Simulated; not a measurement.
**ReW4: a trial structure relaxed**

Where does ReW4 go from the start given, SiF4 type (I-43m, No. 217)?

Method: DFT PBE, scalar-relativistic, plane waves, PAW.

1 further run of the same task is left out (it didn't finish).

### 1 The structure to begin with

The structure is cubic, space group I-43m (No. 217). Conventional cell: a = 5.702 Å, b = 5.702 Å, c = 5.702 Å, α = 90.00°, β = 90.00°, γ = 90.00°. Re (site symmetry -43m) has 4 W at 1.70 Å as nearest neighbours. Around W (site symmetry 3m) lie 1 Re at 1.70 Å.

Coordinates:

```
Re W
1.0
    -2.85121    2.85121    2.85121
     2.85121   -2.85121    2.85121
     2.85121    2.85121   -2.85121
Re W
1 4
Direct
  0.00000 0.00000 0.00000
  0.34400 0.34400 0.34400
  0.65600 0.00000 0.00000
  0.00000 0.00000 0.65600
  0.00000 0.65600 0.00000
```

### 2 A first look at the start

Input file input.yaml:

```yaml
crystal:
  lattice:
    - [-2.8512147717, 2.8512147717, 2.8512147717]
    - [2.8512147717, -2.8512147717, 2.8512147717]
    - [2.8512147717, 2.8512147717, -2.8512147717]
  atoms:
    - { symbol: Re, position: [0.0, 0.0, 0.0] }
    - { symbol: W, position: [0.344, 0.344, 0.344] }
    - { symbol: W, position: [0.656, 0.0, 0.0] }
    - { symbol: W, position: [0.0, 0.0, 0.656] }
    - { symbol: W, position: [0.0, 0.656, 0.0] }
basis:
  ecutwfc: 420
kpoints:
  mp_grid: { grid: [4, 4, 4] }
hamiltonian:
  xc: pbe
scf:
  occupations: { method: gaussian, width: 0.1 }
  lower_state_search: "off"
output:
  forces: true
  stress: true
  eigenvalues: true
```

Started as:

```sh
$ dft run input.yaml --threads 1 --pin off --max-ram 2560MiB --backend cpu --events-out ev --progress --plain --runs-dir out
```

Log (excerpt; [...] marks lines left out):

```text
[...]
SCF converged after 8 iterations
Free energy (F): -52339.907956 eV
[...]
E sigma→0 (E₀):  -52339.892493 eV
Entropy (-TS):   -0.030927 eV (-6.185 meV/atom)
Fermi energy:    18.729785 eV
[...]
--- Forces (eV/Å), atoms counted from 1 ---
  atom   1  Re    -0.00000000     0.00000000     0.00000000
  atom   2  W     35.83128267    35.83128267    35.83128267
  atom   3  W     35.83128267   -35.83128267   -35.83128267
  atom   4  W    -35.83128267   -35.83128267    35.83128267
  atom   5  W    -35.83128267    35.83128267   -35.83128267
[...]
--- Stress (GPa, compression-positive) ---
      224.044149       0.000000      -0.000000
       -0.000000     224.044149      -0.000000
        0.000000       0.000000     224.044149
  P = ⅓ Tr σ = 224.0441 GPa (2240.441 kbar)
--- Band table (eV; the first three rows and the last of 8) ---
[...]
```

It took 3.6 s on 1 thread of Arm Neoverse V1, shared host; peak memory 0.32 GiB.

The probe gives pressure 224.0 GPa, largest force 62.06 eV/Å, gap on this mesh none (metal). Stress or forces are large, so a loose relaxation on a coarse mesh comes first.

### 3 Rough relaxation on the coarse mesh

Changes to input.yaml since step 2:

```diff
@@ -24 +24,6 @@
   eigenvalues: true
+relax:
+  adjacent_minimum: "off"
+  f_tol: 0.04
+  max_steps: 70
+  cell: { stress_tol: 0.4 }
```

Started as:

```sh
$ dft run input.yaml --threads 1 --pin off --max-ram 2560MiB --backend cpu --events-out ev --progress --plain --runs-dir out
```

Log:

```text
Warning: RAYON_NUM_THREADS=1 ignored (pool sized by the plan → 1); use --threads N
Engine: dft, aarch64-unknown-linux-gnu
Pseudopotentials: kind: paw
Pseudopotential: Re, paw, valence charge 15, recommended cutoff 420 eV (normal), Re.paw
Pseudopotential: W, paw, valence charge 14, recommended cutoff 420 eV (normal), W.paw
Functional definition: PBE
  parameter kappa = 0.804
  parameter beta = 0.06672455060314922
  exchange = pbe_x(kappa = kappa, mu = beta*pi^2/3)
  correlation = pbe_c(beta = beta)
Crystal: 5 atoms, lattice volume = 92.715 Å³
Basis set: ecut = 420 eV, 1865 PW (Γ), exchange–correlation on 72×72×72 points (8 copies of the dense FFT grid, shifted against one another)
Bands: 43, of which v1, the nominal top of the filled ones, is band 36 counted from 1 (35 counted from 0)
Symmetry: 24 space group operations
Space group: I-43m (ITA 217), of the structure as read, at distance tolerance 4.5e-5 Å
k-points: 8 of 64 (time reversal used)
Non-local potential: Re, projectors of the file, l = 0: 3, l = 1: 2, l = 2: 2, l = 3: 1
Non-local potential: W, projectors of the file, l = 0: 3, l = 1: 2, l = 2: 2, l = 3: 1
PAW form: soft (Blöchl's): semilocal exchange-correlation on the pseudo side does not see the compensation charge
PAW one-centre angular grid: Re, 590 points (default); XC on 64 Gauss nodes
PAW one-centre angular grid: W, 590 points (default); XC on 64 Gauss nodes
Initial density: superposition of atomic densities (neutral atoms: chi_scale 0, normalization atom), corrected by the library's trained network
Initial wavefunctions: pseudopotential atomic-orbital guess
Functional: x = pbe(κ = 0.804, μ = 0.2195149727645171), c = pbe(β = 0.06672455060314922)
SCF iter   1: F=—  HF=-52342.101570 eV  |F-HF|=—  |Δ(HF+E_count)|=         —  Δρ=7.61e-2  dr2=9.31e0  ethr=1.77e-3  ⟨swp⟩=7.5  Hψ=1598  notcnv=0
preconditioner: auto → Kerker (q_TF=auto, 2.610 Å⁻¹)  [metal: Δε(μ)=0.081 eV  Ē_g=5.845 eV  σ=0.100 eV  W_gap=0.42  n_scr=18 (ndim 8)  ℏωp=21.5 eV  f_vac=0.000  D(μ)=7.08/eV (n_scr^D=78)]
SCF iter   2: F=—  HF=-52340.384473 eV  |F-HF|=—  |Δ(HF+E_count)|=    1.72e0  Δρ=3.62e-2  dr2=2.08e0  ethr=1.77e-3  ⟨swp⟩=2.9  Hψ=641  notcnv=0  defer=9
SCF iter   3: F=—  HF=-52339.918558 eV  |F-HF|=—  |Δ(HF+E_count)|=   4.66e-1  Δρ=6.81e-3  dr2=4.65e-2  ethr=1.77e-3  ⟨swp⟩=3.0  Hψ=568  notcnv=0  defer=11
SCF iter   4: F=—  HF=-52339.908045 eV  |F-HF|=—  |Δ(HF+E_count)|=   1.05e-2  Δρ=1.07e-3  dr2=1.28e-3  ethr=6.55e-5  ⟨swp⟩=2.0  Hψ=596  notcnv=0  defer=11
SCF iter   5: F=—  HF=-52339.907978 eV  |F-HF|=—  |Δ(HF+E_count)|=   6.65e-5  Δρ=2.75e-4  dr2=9.16e-5  ethr=1.80e-6  ⟨swp⟩=2.0  Hψ=458  notcnv=0  defer=11
SCF iter   6: F=—  HF=-52339.907956 eV  |F-HF|=—  |Δ(HF+E_count)|=   2.19e-5  Δρ=7.30e-5  dr2=6.99e-6  ethr=1.29e-7  ⟨swp⟩=2.0  Hψ=424  notcnv=0  defer=11
SCF iter   7: F=—  HF=-52339.907956 eV  |F-HF|=—  |Δ(HF+E_count)|=   1.73e-7  Δρ=2.22e-5  dr2=5.96e-7  ethr=9.85e-9  ⟨swp⟩=2.0  Hψ=424  notcnv=0  defer=11
SCF iter   8: F=-52339.907956 eV  HF=-52339.907956 eV  |F-HF|=2.90e-8  |Δ(HF+E_count)|=   2.46e-8  Δρ=6.39e-6  dr2=4.70e-8  ethr=1.41e-10  ⟨swp⟩=11.5  Hψ=1523  notcnv=0
SCF 1 converged in 8 iterations: F = -52339.907956 eV  dr2 = 4.70e-8
relax step   1: F+E_penalty+E_count = -52339.90795632 eV  Δ(F+E_penalty+E_count) = +0.000e0 eV  max|allowed force component| = 3.583e1 eV/Å  Δτ_max = 0.0000 Å  P = +224.044 GPa  Ω = 92.715 Å³  (8 SCF iters, dr2 threshold 1.00e-7 eV, accepted)
Crystal: 5 atoms, lattice volume = 98.192 Å³
Basis set: ecut = 420 eV, 1961 PW (Γ), exchange–correlation on 72×72×72 points (8 copies of the dense FFT grid, shifted against one another)
Initial density: handed on by an earlier stage of this run
Initial wavefunctions: those handed on with the density
SCF iter   1: F=—  HF=-52378.217291 eV  |F-HF|=—  |Δ(HF+E_count)|=         —  Δρ=4.63e-2  dr2=3.14e0  ethr=3.10e-3  ⟨swp⟩=6.9  Hψ=1289  notcnv=0
preconditioner: auto → Resta (q_TF=auto, 2.585 Å⁻¹)  ε∞=20.1  [insulator: Δε(μ)=0.177 eV  Ē_g=4.776 eV  σ=0.100 eV  W_gap=0.75  n_scr=18 (ndim 8)  ℏωp=20.9 eV  f_vac=0.000  D(μ)=3.85/eV (n_scr^D=42)  ε∞_Penn≈20.1]
SCF iter   2: F=—  HF=-52377.602145 eV  |F-HF|=—  |Δ(HF+E_count)|=   6.15e-1  Δρ=2.08e-2  dr2=4.73e-1  ethr=3.10e-3  ⟨swp⟩=2.0  Hψ=572  notcnv=0  defer=9
SCF iter   3: F=—  HF=-52377.495131 eV  |F-HF|=—  |Δ(HF+E_count)|=   1.07e-1  Δρ=4.54e-3  dr2=1.37e-2  ethr=6.66e-4  ⟨swp⟩=2.0  Hψ=505  notcnv=0  defer=11
SCF iter   4: F=—  HF=-52377.492797 eV  |F-HF|=—  |Δ(HF+E_count)|=   2.33e-3  Δρ=6.45e-4  dr2=6.36e-4  ethr=1.93e-5  ⟨swp⟩=2.1  Hψ=559  notcnv=0  defer=11
SCF iter   5: F=—  HF=-52377.492791 eV  |F-HF|=—  |Δ(HF+E_count)|=   5.44e-6  Δρ=2.03e-4  dr2=5.38e-5  ethr=8.96e-7  ⟨swp⟩=2.0  Hψ=457  notcnv=0  defer=11
SCF iter   6: F=—  HF=-52377.492761 eV  |F-HF|=—  |Δ(HF+E_count)|=   3.00e-5  Δρ=4.40e-5  dr2=2.21e-6  ethr=7.58e-8  ⟨swp⟩=2.0  Hψ=458  notcnv=0  defer=11
SCF iter   7: F=-52377.492761 eV  HF=-52377.492761 eV  |F-HF|=2.36e-8  |Δ(HF+E_count)|=   1.03e-7  Δρ=1.02e-5  dr2=1.07e-7  ethr=7.04e-10  ⟨swp⟩=10.2  Hψ=1447  notcnv=0
SCF 2 converged in 7 iterations: F = -52377.492761 eV  dr2 = 1.07e-7
relax step   2: F+E_penalty+E_count = -52377.49276137 eV  Δ(F+E_penalty+E_count) = -3.758e1 eV  max|allowed force component| = 1.489e1 eV/Å  Δτ_max = 0.1950 Å  P = +83.632 GPa  Ω = 98.192 Å³  energy of the carried Pulay correction = -6.446e-3 eV  (7 SCF iters, dr2 threshold 5.00e-7 eV, accepted)
Crystal: 5 atoms, lattice volume = 92.087 Å³
iter 1 solved again at ethr=7.45e-4 eV; its pass at ethr=3.10e-3 eV (dr2=5.29e-1 eV) is discarded
SCF iter   1: F=—  HF=-52390.030233 eV  |F-HF|=—  |Δ(HF+E_count)|=         —  Δρ=2.90e-2  dr2=5.28e-1  ethr=7.45e-4  ⟨swp⟩=1.0  Hψ=1740  notcnv=0
preconditioner: auto → Kerker (q_TF=auto, 2.613 Å⁻¹)  [metal: Δε(μ)=0.008 eV  Ē_g=4.728 eV  σ=0.100 eV  W_gap=0.04  n_scr=18 (ndim 8)  ℏωp=21.5 eV  f_vac=0.000  D(μ)=6.94/eV (n_scr^D=78)]
SCF iter   2: F=—  HF=-52389.918218 eV  |F-HF|=—  |Δ(HF+E_count)|=   1.12e-1  Δρ=1.58e-2  dr2=1.42e-1  ethr=7.43e-4  ⟨swp⟩=2.0  Hψ=508  notcnv=0
SCF iter   3: F=—  HF=-52389.880151 eV  |F-HF|=—  |Δ(HF+E_count)|=   3.81e-2  Δρ=2.24e-3  dr2=3.00e-3  ethr=1.99e-4  ⟨swp⟩=2.4  Hψ=646  notcnv=0
SCF iter   4: F=—  HF=-52389.880077 eV  |F-HF|=—  |Δ(HF+E_count)|=   7.46e-5  Δρ=3.43e-4  dr2=1.03e-4  ethr=4.23e-6  ⟨swp⟩=2.4  Hψ=529  notcnv=0
SCF iter   5: F=—  HF=-52389.880060 eV  |F-HF|=—  |Δ(HF+E_count)|=   1.61e-5  Δρ=7.96e-5  dr2=8.50e-6  ethr=1.45e-7  ⟨swp⟩=2.8  Hψ=528  notcnv=0
SCF iter   6: F=-52389.880060 eV  HF=-52389.880060 eV  |F-HF|=1.05e-7  |Δ(HF+E_count)|=   6.67e-7  Δρ=2.01e-5  dr2=4.84e-7  ethr=7.04e-10  ⟨swp⟩=5.0  Hψ=1579  notcnv=0
SCF 3 converged in 6 iterations: F = -52389.880060 eV  dr2 = 4.84e-7
relax step   3: F+E_penalty+E_count = -52389.88005967 eV  Δ(F+E_penalty+E_count) = -1.239e1 eV  max|allowed force component| = 7.899e0 eV/Å  Δτ_max = 0.1945 Å  P = +56.008 GPa  Ω = 92.087 Å³  energy of the carried Pulay correction = +7.639e-4 eV  (6 SCF iters, dr2 threshold 5.00e-7 eV, accepted)
[... 13 lines left out ...]
relax step   4: F+E_penalty+E_count = -52396.83135258 eV  Δ(F+E_penalty+E_count) = -6.951e0 eV  max|allowed force component| = 3.793e0 eV/Å  Δτ_max = 0.1489 Å  P = +16.796 GPa  Ω = 97.307 Å³  energy of the carried Pulay correction = -5.429e-3 eV  (7 SCF iters, dr2 threshold 5.00e-7 eV, accepted)
[... 10 lines left out ...]
relax step   5: F+E_penalty+E_count = -52399.71327519 eV  Δ(F+E_penalty+E_count) = -2.882e0 eV  max|allowed force component| = 4.096e-1 eV/Å  Δτ_max = 0.2000 Å  P = -0.555 GPa  Ω = 99.382 Å³  energy of the carried Pulay correction = -7.797e-3 eV  (6 SCF iters, dr2 threshold 5.00e-7 eV, accepted)
[... 11 lines left out ...]
relax step   6: F+E_penalty+E_count = -52399.76093592 eV  Δ(F+E_penalty+E_count) = -4.766e-2 eV  max|allowed force component| = 2.863e-3 eV/Å  Δτ_max = 0.0318 Å  P = +0.456 GPa  Ω = 98.784 Å³  energy of the carried Pulay correction = -7.120e-3 eV  (6 SCF iters, dr2 threshold 5.00e-7 eV, accepted)
[... 12 lines left out ...]
relax step   7: F+E_penalty+E_count = -52399.76099450 eV  Δ(F+E_penalty+E_count) = -5.857e-5 eV  max|allowed force component| = 9.189e-5 eV/Å  Δτ_max = 0.0002 Å  P = -0.009 GPa  Ω = 99.004 Å³  energy of the carried Pulay correction = -7.370e-3 eV  (6 SCF iters, dr2 threshold 5.00e-7 eV, accepted)
Initial wavefunctions: pseudopotential atomic-orbital guess (no wavefunctions were taken with the density)
iter 1 solved again at ethr=9.10e-8 eV; its pass at ethr=3.10e-3 eV (dr2=6.46e-5 eV) is discarded
SCF iter   1: F=—  HF=-52399.763859 eV  |F-HF|=—  |Δ(HF+E_count)|=         —  Δρ=2.62e-4  dr2=5.46e-6  ethr=9.10e-8  ⟨swp⟩=4.2  Hψ=2210  notcnv=0
preconditioner: auto → Resta (q_TF=auto, 2.581 Å⁻¹)  ε∞=24.5  [insulator: Δε(μ)=0.143 eV  Ē_g=4.289 eV  σ=0.100 eV  W_gap=0.64  n_scr=18 (ndim 8)  ℏωp=20.8 eV  f_vac=0.000  D(μ)=3.78/eV (n_scr^D=18)  ε∞_Penn≈24.5]
SCF iter   2: F=—  HF=-52399.763957 eV  |F-HF|=—  |Δ(HF+E_count)|=   9.75e-5  Δρ=1.35e-4  dr2=1.44e-6  ethr=7.69e-9  ⟨swp⟩=2.0  Hψ=425  notcnv=0
SCF iter   3: F=—  HF=-52399.763992 eV  |F-HF|=—  |Δ(HF+E_count)|=   3.53e-5  Δρ=4.33e-6  dr2=4.57e-9  ethr=2.03e-9  ⟨swp⟩=2.6  Hψ=597  notcnv=0
iter 4 did not close the SCF: its close was put off for the readings that it lacked (scf_convergence_deferred on its scf_iter line)
SCF iter   4: F=-52399.763992 eV  HF=-52399.763992 eV  |F-HF|=1.24e-10  |Δ(HF+E_count)|=   2.16e-9  Δρ=6.91e-7  dr2=3.14e-10  ethr=6.43e-12  ⟨swp⟩=2.4  Hψ=462  notcnv=0
iter 5 did not close the SCF: its close was put off for the readings that it lacked (scf_convergence_deferred on its scf_iter line)
SCF iter   5: F=-52399.763992 eV  HF=-52399.763992 eV  |F-HF|=7.28e-12  |Δ(HF+E_count)|=  4.37e-11  Δρ=1.28e-7  dr2=2.55e-11  ethr=1.00e-12  ⟨swp⟩=2.0  Hψ=408  notcnv=0
SCF iter   6: F=-52399.763992 eV  HF=-52399.763992 eV  |F-HF|=1.46e-11  |Δ(HF+E_count)|=  7.28e-12  Δρ=3.71e-8  dr2=1.71e-12  ethr=1.00e-12  ⟨swp⟩=1.9  Hψ=789  notcnv=0
SCF 8 converged in 6 iterations: F = -52399.763992 eV  dr2 = 1.71e-12
relax step   8: F+E_penalty+E_count = -52399.76399228 eV  Δ(F+E_penalty+E_count) = -2.998e-3 eV  max|allowed force component| = 9.195e-5 eV/Å  Δτ_max = 0.0000 Å  P = -0.123 GPa  Ω = 99.004 Å³  stress off target by 1.23e-1 GPa  SCF on the basis re-selected at this cell (its energy is not comparable with the rows above)  (6 SCF iters)
basis re-selected at this cell: Δ(F+E_penalty+E_count) = -2.998e-3 eV, ΔP = -0.114 GPa vs the last step (what re-selecting the basis moved, of the pressure what is left beyond the Pulay correction that the steps carried, after the strain that the cell walked since its last selection, with what the two solves' SCF thresholds leave and, on support functions, any second-order correction that the steps lacked; it is no measure of the basis error at this ecutwfc). This SCF's stress stands 1.23e-1 GPa from its target on what of the cell is left free (relax.cell.stress_tol is 4.00e-1 GPa) and its largest allowed force component is 9.20e-5 eV/Å (relax.f_tol is 4.00e-2 eV/Å): within both
SCF converged after 6 iterations
Free energy (F): -52399.763992 eV
Harris-Foulkes:  -52399.763992 eV  (|F-HF|=1.46e-11)
Internal energy: -52399.745125 eV  (E = F + TS)
E sigma→0 (E₀):  -52399.754558 eV
Entropy (-TS):   -0.018868 eV (-3.774 meV/atom)
Fermi energy:    17.333667 eV
--- Per-component energies (eV) ---
  E_band       = -788.714641
  E_kinetic    = 2331.417506
  E_local      = -4867.968371  (includes V_loc(G=0)·N_el)
  E_nonlocal   = 58.389528
  E_hartree    = 1791.617203
  E_xc         = -1463.724500
  E_vxc        = -1248.668539  (∫ρ·V_xc dr)
  E_paw        = -42910.332591  (= ΣΔE_a)
  E_vpaw       = -645.118918  (= ΣTr[D̂ρ^β])
  E_aug_tail   = -0.000282  (compensation charges beyond the density's cutoff)
  E_ewald      = -7339.143618
  E_smearing   = -0.018868  (= −TS)
  E_closure    = 0.000000  (closes the sum)
  Σ components = -52399.763992   (vs F -52399.763992, Δ=0.00e0)
--- Forces (eV/Å), atoms counted from 1 ---
  atom   1  Re    -0.00000000     0.00000000    -0.00000000
  atom   2  W      0.00009195     0.00009195     0.00009195
  atom   3  W      0.00009195    -0.00009195    -0.00009195
  atom   4  W     -0.00009195    -0.00009195     0.00009195
  atom   5  W     -0.00009195     0.00009195    -0.00009195
  max |Σ_I F_I| component: 2.71e-20 eV/Å
--- Stress (GPa, compression-positive) ---
       -0.122964      -0.000000      -0.000000
       -0.000000      -0.122964      -0.000000
       -0.000000      -0.000000      -0.122964
  P = ⅓ Tr σ = -0.1230 GPa (-1.230 kbar)
--- Band table (eV; the first three rows and the last of 8) ---
  k-point 0: bands = ["-62.4413", "-56.8305", "-56.7807", "-56.7807", "-56.7807", "-24.7260", "-24.7260", "-24.7260", "-21.2706", "-21.2706", "-21.2706", "-21.0946", "-21.0946", "-21.0946", "-20.7567", "-20.7567", "-20.7567", "-20.7539", "-20.7539", "-20.7467", "8.8176", "11.5320", "11.5320", "11.7338", "11.7338", "11.7338", "12.6095", "13.8867", "13.8867", "16.0966", "16.0966", "16.0966", "18.2971", "18.2971", "18.2971", "19.8669", "19.8669", "19.8669", "19.9994", "19.9994", "19.9994", "20.1192", "20.1192"]
  k-point 1: bands = ["-62.4407", "-56.8238", "-56.7885", "-56.7808", "-56.7807", "-24.7235", "-24.6762", "-24.6316", "-21.2531", "-21.2440", "-21.1954", "-21.1361", "-21.0829", "-21.0694", "-20.8829", "-20.8328", "-20.8299", "-20.8030", "-20.7751", "-20.7528", "9.5741", "11.8967", "12.0609", "12.0850", "12.1013", "12.6051", "13.1932", "14.2582", "14.3182", "15.6401", "15.9835", "16.6906", "16.7607", "17.2922", "17.8086", "17.8601", "18.0051", "18.3665", "18.8057", "18.9911", "19.5447", "19.5753", "19.7585"]
  k-point 2: bands = ["-62.4402", "-56.8079", "-56.8055", "-56.7809", "-56.7808", "-24.7209", "-24.6244", "-24.5300", "-21.2877", "-21.2167", "-21.0808", "-21.0607", "-21.0583", "-21.0304", "-21.0173", "-21.0087", "-20.9287", "-20.8629", "-20.7983", "-20.7529", "10.5693", "12.3349", "12.4591", "12.5682", "13.2013", "14.1894", "14.4669", "14.4814", "14.9212", "15.1859", "15.2686", "15.7873", "15.9617", "16.0054", "16.1346", "16.8299", "17.0574", "17.8367", "18.1904", "18.4982", "18.5333", "18.6895", "19.1767"]
  k-point 7: bands = ["-62.4390", "-56.8078", "-56.8078", "-56.8078", "-56.7541", "-24.5263", "-24.5263", "-24.5263", "-21.3609", "-21.3305", "-21.3305", "-21.2344", "-21.2344", "-21.2344", "-20.8015", "-20.8015", "-20.8015", "-20.7944", "-20.7944", "-20.7944", "12.6029", "12.6029", "12.6029", "14.2869", "14.2869", "14.5010", "14.5010", "14.5010", "14.5146", "14.5146", "14.5146", "14.5700", "15.7305", "15.7305", "15.7305", "17.4821", "17.4821", "17.4821", "17.7917", "17.7917", "17.7917", "18.5864", "18.5864"]
--- Relaxed structure (7 steps of the walk, 7 accepted, 1 SCFs on fresh bases) ---
  F+E_penalty+E_count = -52399.76399228 eV   max|allowed force component| = 9.195e-5 eV/Å   (the final SCF, on the basis selected at the relaxed cell)
  cell:  # Å, volume = 99.0037 Å³
    - [-2.91427512650176, 2.91427512650176, 2.91427512650176]
    - [2.91427512650176, -2.91427512650176, 2.91427512650176]
    - [2.91427512650176, 2.91427512650176, -2.91427512650176]
  atoms:
    - { symbol: Re, position: [-4.867324603379497e-18, 1.4592467316772445e-18, -3.4080778717022496e-18] }
    - { symbol: W, position: [0.4999985568310372, 0.4999985568310372, 0.4999985568310372] }
    - { symbol: W, position: [0.5000014431689627, 0.0, 0.0] }
    - { symbol: W, position: [0.0, 0.0, 0.5000014431689627] }
    - { symbol: W, position: [0.0, 0.5000014431689627, 0.0] }
```

It took 28 s on 1 thread of Arm Neoverse V1, shared host; peak memory 0.34 GiB.

Step by step:

```
step  energy from step 1 (eV/cell)  largest force component (eV/Å)  pressure (GPa)  volume (Å³)
   1                        0.0000                         35.8313          224.04        92.71
   2                      -37.5848                         14.8932           83.63        98.19
   3                      -49.9721                          7.8992           56.01        92.09
   4                      -56.9234                          3.7933           16.80        97.31
   5                      -59.8053                          0.4096           -0.55        99.38
   6                      -59.8530                          0.0029            0.46        98.78
   7                      -59.8530                          0.0001           -0.01        99.00
   8                      -59.8560                          0.0001           -0.12        99.00
```

Step 1 is the start. Step 8 repeats the geometry before it on a plane-wave basis chosen anew for that cell, so its energy need not be comparable with the rows above.

Lengths and angles in the start's conventional setting:

|  | before | after | change |
| --- | --- | --- | --- |
| a (Å) | 5.702 | 5.829 | +2.2 % |
| b (Å) | 5.702 | 5.829 | +2.2 % |
| c (Å) | 5.702 | 5.829 | +2.2 % |
| volume (Å³/atom) | 18.54 | 19.80 | +6.8 % |
| shortest distance (Å) | 1.699 | 2.524 | +48.6 % |
| space group (0.01 Å) | I-43m | Im-3m | changed |

(Continued in part 2 of 2.)
